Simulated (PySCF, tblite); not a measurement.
# C₅H₁₂BrFSi: geometry, infrared bands and NMR shifts

Aim: predict the infrared bands and NMR shifts of C₅H₁₂BrFSi (`CC(C)(CBr)[SiH2]CF`).

The runs use tblite 0.8.0 and PySCF 2.14.0, with density-fitted response routines of our own; the level of theory stands in each step. All values are computed, except where a source is named. Atoms are numbered from 0 throughout.

**1. The starting structure**

20 atoms, charge 0, multiplicity 1; geometry from: force field or distance geometry start.

Bonds of the start (Å): C0–C1 1.56, C1–C2 1.54, C1–C3 1.54, C3–Br4 1.93, C1–Si5 1.99, Si5–C6 1.85, C6–F7 1.36, C0–H8 1.10, C0–H9 1.10, C0–H10 1.09, C2–H11 1.09, C2–H12 1.11, C2–H13 1.09, C3–H14 1.10, C3–H15 1.10, Si5–H16 1.50, Si5–H17 1.48, C6–H18 1.08, C6–H19 1.10.

**2. Relaxing the molecule with GFN2-xTB**

Job settings and geometry (Å):

```
{"job": {"kind": "relax", "xc": "GFN2-xTB", "basis": "xTB"}, "charge": 0, "multiplicity": 1}
C     -0.917700    -0.914500     1.168200
C     -0.586100     0.155400     0.078900
C     -1.468800     1.381500     0.353500
C     -0.876700    -0.482200    -1.294800
Br    -0.635500     0.705800    -2.799500
Si     1.330500     0.651500     0.293500
C      2.439600    -0.645100    -0.415200
F      2.071900    -1.862200     0.074800
H     -1.979500    -1.197000     1.115900
H     -0.742900    -0.536600     2.186300
H     -0.338800    -1.828000     1.039000
H     -1.242000     2.220700    -0.310500
H     -2.541000     1.138000     0.216700
H     -1.359100     1.748800     1.375700
H     -1.922500    -0.808800    -1.349500
H     -0.239700    -1.354900    -1.474700
H      1.587100     0.864900     1.751200
H      1.553400     1.950500    -0.384200
H      2.372100    -0.690000    -1.495900
H      3.490800    -0.487100    -0.132700
```

Run with:

```sh
$ OMP_NUM_THREADS=1 python probes_run.py task.json out
```

The driver reads the jobs from task.json and runs them one after another.

What it wrote:

```text
step      E/eV     max force
  0    -744.47206    2.550
  1    -744.58275    1.020
  2    -744.62152    0.366
  3    -744.63416    0.247
  4    -744.64345    0.267
  5    -744.65254    0.245
  6    -744.65921    0.189
  7    -744.66390    0.157
  8    -744.66753    0.146
  9    -744.67052    0.120
 10    -744.67245    0.092
 11    -744.67379    0.083
 12    -744.67508    0.092
 13    -744.67659    0.101
 14    -744.67824    0.101
 15    -744.67967    0.097
 16    -744.68077    0.077
 17    -744.68178    0.084
 18    -744.68297    0.085
 19    -744.68433    0.101
 20    -744.68554    0.090
 21    -744.68654    0.068
 22    -744.68752    0.078
 23    -744.68866    0.082
 24    -744.68982    0.097
 25    -744.69067    0.062
 26    -744.69121    0.057
 27    -744.69179    0.062
 28    -744.69261    0.078
 29    -744.69353    0.071
 30    -744.69423    0.046
 31    -744.69467    0.041
 32    -744.69498    0.055
 33    -744.69529    0.053
 34    -744.69557    0.037
 35    -744.69580    0.033
 36    -744.69601    0.039
 37    -744.69623    0.047
 38    -744.69644    0.035
 39    -744.69664    0.033
 40    -744.69684    0.034
 41    -744.69704    0.042
 42    -744.69720    0.035
 43    -744.69729    0.016
 44    -744.69734    0.020
 45    -744.69741    0.025
 46    -744.69751    0.036
 47    -744.69763    0.033
 48    -744.69775    0.025
 49    -744.69786    0.029
 50    -744.69797    0.027
 51    -744.69809    0.025
 52    -744.69823    0.025
 53    -744.69833    0.022
 54    -744.69841    0.018
 55    -744.69848    0.017
 56    -744.69852    0.016
 57    -744.69857    0.019
 58    -744.69861    0.021
 59    -744.69866    0.020
 60    -744.69871    0.015
 61    -744.69876    0.016
 62    -744.69881    0.020
 63    -744.69887    0.027
 64    -744.69892    0.023
 65    -744.69896    0.014
 66    -744.69900    0.014
 67    -744.69903    0.014
 68    -744.69905    0.013
 69    -744.69908    0.009
```

Hardware: 1 thread of Arm Neoverse N1, shared host.

Along the way: (not every step is listed)

```csv
step,energy from step 0 (eV),largest force (eV/Å)
0,0.0000,2.5503
1,-0.1107,1.0203
2,-0.1495,0.3661
3,-0.1621,0.2470
4,-0.1714,0.2669
5,-0.1805,0.2448
6,-0.1871,0.1895
7,-0.1918,0.1565
8,-0.1955,0.1465
13,-0.2045,0.1006
18,-0.2109,0.0849
23,-0.2166,0.0817
28,-0.2205,0.0783
33,-0.2232,0.0533
38,-0.2244,0.0345
43,-0.2252,0.0160
48,-0.2257,0.0253
53,-0.2263,0.0221
58,-0.2265,0.0212
63,-0.2268,0.0268
64,-0.2269,0.0228
65,-0.2269,0.0139
66,-0.2269,0.0140
67,-0.2270,0.0141
68,-0.2270,0.0133
69,-0.2270,0.0094
```

Distances of close pairs at the start and the end, largest changes first:

```csv
bond,before (Å),after (Å),change (Å)
Si5–C6,1.848,1.919,+0.072
C1–Si5,1.991,1.925,-0.066
Si5–H16,1.495,1.466,-0.030
C0–C1,1.562,1.533,-0.029
C6–F7,1.363,1.384,+0.021
C1–C3,1.542,1.522,-0.020
Si5–H17,1.482,1.462,-0.020
C3–Br4,1.932,1.951,+0.019
```

The next job starts from the end point, and lists it.

**3. Vibrational analysis with GFN2-xTB**

Job settings and geometry (Å):

```
{"job": {"kind": "ir", "xc": "GFN2-xTB", "basis": "xTB"}, "charge": 0, "multiplicity": 1}
C     -0.918153    -0.914822     1.184831
C     -0.581794     0.154658     0.139172
C     -1.496569     1.361327     0.345895
C     -0.854650    -0.465328    -1.223544
Br    -0.288628     0.687330    -2.692972
Si     1.257006     0.699399     0.309144
C      2.396527    -0.632002    -0.473782
F      2.062527    -1.890824    -0.006740
H     -1.948450    -1.253474     1.070532
H     -0.805458    -0.506759     2.186448
H     -0.262805    -1.778019     1.090968
H     -1.333875     2.112917    -0.424061
H     -2.544414     1.060723     0.315162
H     -1.304090     1.823391     1.311316
H     -1.919750    -0.646268    -1.379580
H     -0.309766    -1.399515    -1.353077
H      1.551212     0.786108     1.742296
H      1.525728     1.961870    -0.377988
H      2.329042    -0.679867    -1.562854
H      3.441214    -0.470167    -0.204203
```

What it wrote:

```text
mode    cm-1     km/mol
  1      39.3      2.54
  2      74.4      9.13
  3      95.2      1.93
  4     132.9      2.07
  5     152.2      1.24
  6     206.0      1.84
  7     230.5      1.19
  8     255.5      0.23
  9     279.2      1.00
 10     290.1      7.20
 11     318.4      2.84
 12     371.5      4.74
 13     413.0      1.25
 14     505.0    105.18
 15     576.6      3.95
 16     589.2     13.73
 17     661.3      6.13
 18     665.8     53.74
 19     731.5     63.25
 20     759.5    154.13
 21     787.3    232.01
 22     867.3      4.89
 23     925.5     11.92
 24     973.6      1.61
 25     984.2     15.30
 26    1023.0     42.17
 27    1026.2      1.13
 28    1109.2      1.32
 29    1168.1      3.75
 30    1199.4     29.21
 31    1216.1      0.53
 32    1245.4      2.00
 33    1261.6     41.59
 34    1276.2      3.97
 35    1416.7      7.13
 36    1430.1     11.48
 37    1448.1      6.48
 38    1455.8      3.64
 39    1495.9      2.18
 40    1501.1      2.16
 41    1509.1      6.09
 42    1511.2      3.90
 43    2264.2    384.17
 44    2294.4    209.19
 45    2962.2     40.96
 46    2967.4      8.64
 47    2976.7     23.11
 48    2995.2      0.56
 49    2999.3     54.75
 50    2999.9     25.06
 51    3026.9     32.20
 52    3033.5     21.68
 53    3038.2     27.54
 54    3039.1     21.01
```

Which atoms move in the most intense modes:

```csv
cm⁻¹,km/mol,atoms
505,105.2,"H17 30 %, H16 29 %, Si5 22 %"
666,53.7,"H16 32 %, H17 18 %, C3 16 %, C6 11 %"
732,63.2,"C6 31 %, H18 22 %, Si5 22 %"
760,154.1,"H17 37 %, H16 32 %, Si5 11 %"
787,232.0,"H17 25 %, H16 24 %, H19 16 %, H18 13 %"
2264,384.2,H16 95 %
2294,209.2,H17 96 %
2999,54.8,"H12 47 %, H15 22 %, H8 22 %"
```

**4. NMR shieldings: PBE0/pcSseg-1**

The job, as its differences from that of step 3:

```diff
@@ -1,2 +1,2 @@
-{"job": {"kind": "ir", "xc": "GFN2-xTB", "basis": "xTB"}, "charge": 0, "multiplicity": 1}
+{"job": {"kind": "nmr", "xc": "PBE0", "basis": "pcSseg-1"}, "charge": 0, "multiplicity": 1}
 C     -0.918153    -0.914822     1.184831
```

With the program's defaults for keys left out, this is: GIAO PBE0/pcSseg-1 NMR shielding, non-relativistic, gas phase.

What it wrote:

```text
coarse grid: 74608 points
cycle   1  E = -3160.1022543414  dE = -6.355e-01  |g| = 8.478e-01  |ddm| = 3.930e+00
cycle   2  E = -3160.0783165849  dE =  2.394e-02  |g| = 7.526e-01  |ddm| = 8.930e-01
cycle   3  E = -3160.1570157270  dE = -7.870e-02  |g| = 2.144e-01  |ddm| = 6.498e-01
cycle   4  E = -3160.1644196467  dE = -7.404e-03  |g| = 4.085e-02  |ddm| = 1.681e-01
cycle   5  E = -3160.1646863403  dE = -2.667e-04  |g| = 1.111e-02  |ddm| = 3.386e-02
cycle   6  E = -3160.1647143303  dE = -2.799e-05  |g| = 2.435e-03  |ddm| = 1.054e-02
cycle   7  E = -3160.1647153031  dE = -9.728e-07  |g| = 1.022e-03  |ddm| = 3.139e-03
final grid: 157112 points
cycle   8  E = -3160.1646515153  dE =  1.381e-07  |g| = 1.588e-03  |ddm| = 4.806e-03
cycle   9  E = -3160.1646506334  dE =  8.820e-07  |g| = 2.479e-03  |ddm| = 4.093e-03
cycle  10  E = -3160.1646521462  dE = -1.513e-06  |g| = 1.144e-04  |ddm| = 2.472e-03
cycle  11  E = -3160.1646521493  dE = -3.102e-09  |g| = 1.740e-05  |ddm| = 1.066e-04
cycle  12  E = -3160.1646521494  dE = -5.548e-11  |g| = 6.913e-06  |ddm| = 2.565e-05
converged SCF energy = -3160.1646521494

GIAO shielding tensors (ppm)
atom      isotropic    diamagn.    paramagn.     s11        s22        s33       span
  0 C      159.170     247.828     -88.658    144.279    146.714    186.516     42.237
  1 C      157.477     247.670     -90.193    143.156    155.601    173.673     30.517
  2 C      160.271     247.162     -86.891    141.066    153.288    186.457     45.391
  3 C      130.124     247.415    -117.291     92.364    137.295    160.713     68.348
  4 Br    2361.863    3124.185    -762.322   1921.649   2211.932   2952.009   1030.361
  5 Si     384.150     880.477    -496.327    349.190    372.096    431.164     81.974
  6 C      107.722     246.925    -139.203     56.518     83.879    182.770    126.253
  7 F      476.522     475.673       0.848    415.111    487.200    527.253    112.142
  8 H       31.018      31.063      -0.044     27.013     28.365     37.676     10.663
  9 H       30.420      31.100      -0.680     26.343     27.387     37.529     11.185
 10 H       30.075      31.022      -0.947     24.344     29.652     36.231     11.887
 11 H       29.622      30.460      -0.838     24.029     30.564     34.274     10.245
 12 H       31.053      30.716       0.337     27.567     27.696     37.896     10.329
 13 H       30.658      30.547       0.111     26.097     28.346     37.530     11.433
 14 H       28.439      31.184      -2.745     21.701     28.790     34.825     13.124
 15 H       27.717      31.424      -3.706     22.298     27.936     32.918     10.620
 16 H       27.765      30.277      -2.512     24.087     25.800     33.409      9.322
 17 H       27.428      29.868      -2.440     23.557     26.925     31.801      8.244
 18 H       26.209      29.526      -3.316     21.670     27.738     29.219      7.549
 19 H       26.618      27.660      -1.042     22.167     26.485     31.203      9.036
```

Wall time 96 s (1 thread of Arm Neoverse N1, shared host); peak memory 1.1 GiB.

The references, computed at this level on geometries of the same kind, shield at (ppm): ¹H TMS 31.72, ¹³C TMS 186.9, ²⁹Si TMS 349.2, ¹⁹F CFCl3 170.9, ⁷⁹Br HBr 2622. Their shielding less the atom's gives the shift. The references are single molecules in the gas phase, so shifts against H2O, NH3, PH3, H3PO4 or CFCl3 are not on the usual liquid scales and can be off by tens of ppm. Atoms listed in one row are averaged.

```csv
atoms,environment,σ (ppm),δ (ppm),δ scaled to CDCl3
C6,sp3 CH2 bonded to F and Si,107.7,79.2,75.4
C3,sp3 CH2 bonded to Br,130.1,56.8,38.7
C1,fully substituted sp3 carbon bonded to Si,157.5,29.4,26.8
"C0, C2",methyl carbon,159.7,27.2,24.6
"H18, H19",hydrogen on an sp3 CH2 bonded to F and Si,26.41,5.30,5.11
"H16, H17",hydrogen on a silicon bonded to 2 C,27.60,4.12,–
"H14, H15",hydrogen on an sp3 CH2 bonded to Br,28.08,3.64,3.54
"H8, H9, H10, H11, H12, H13",hydrogen on a methyl carbon,30.47,1.24,1.28
Br4,bromine bonded to C,2362,260,–
Si5,"silicon bonded to 2 C, 2 H",384.2,-35.0,–
F7,fluorine on an sp3 carbon,476.5,-305.6,–
```

The scaled column applies a straight-line fit of computed shieldings to shifts measured in CDCl3, with any fitted terms for Cl, Br or S neighbours, and one for carbons that bear F (root-mean-square error 0.16 ppm for H, 1.9 ppm for C).

Charges from the same density, by scheme (e):

```csv
atoms,Mulliken,IAO,Hirshfeld,ESP fit
"C0, C2",-0.17,-0.42,-0.12,-0.50
C1,-0.76,-0.20,-0.06,0.53
C3,-0.09,-0.28,-0.04,-0.79
Br4,-0.18,-0.08,-0.02,-0.06
Si5,0.65,0.72,0.32,0.26
C6,-0.15,-0.23,-0.07,0.02
F7,-0.35,-0.33,-0.12,-0.25
```

Mayer bond orders: C0–C1 1.01, C1–C2 1.01, C1–C3 0.97, C3–Br4 0.99, C1–Si5 0.82, Si5–C6 0.90, C6–F7 0.82.

**5. Results**

| quantity | value |
| --- | --- |
| strongest single infrared mode (GFN2-xTB) | 2264 cm⁻¹, 384 km/mol |
| zero-point energy (GFN2-xTB) | 98.3 kcal/mol |
| ¹³C shifts against TMS (PBE0/pcSseg-1, means over atoms taken as alike) | 79.2, 56.8, 29.4, 27.2 ppm |
| ¹H shifts against TMS (PBE0/pcSseg-1, means over atoms taken as alike) | 5.30, 4.12, 3.64, 1.24 ppm |
| ⁷⁹Br shifts against HBr (PBE0/pcSseg-1) | 260 ppm |
| ²⁹Si shifts against TMS (PBE0/pcSseg-1) | -35.0 ppm |
| ¹⁹F shifts against CFCl3 (PBE0/pcSseg-1) | -305.6 ppm |

**Reading.** Relaxing lowered the energy by 0.227 eV in 69 steps; the close pair that moved most is Si5–C6, from 1.848 to 1.919 Å. All 54 modes are real, so the xTB geometry is a minimum. The strongest single mode, at 2264 cm⁻¹, moves mainly H16. GFN2-xTB is a fitted tight-binding method: band positions and strengths are rough. Its intensities can rank the bands wrongly. C3 stands next to heavy halogen, whose spin-orbit shielding this run leaves out, so the computed shift lies too far downfield, most of all for carbon beside Br or I. The most deshielded hydrogen is H18, H19 (mean) (hydrogen on an sp3 CH2 bonded to F and Si), at 5.30 ppm: its carbon carries F, hence the downfield position. At PBE0/pcSseg-1: The widest tensor belongs to Br4: span 1030 ppm, with a paramagnetic part of -762 ppm. Spin-orbit coupling is left out, which matters for shieldings and couplings at and beside the heavy atoms.
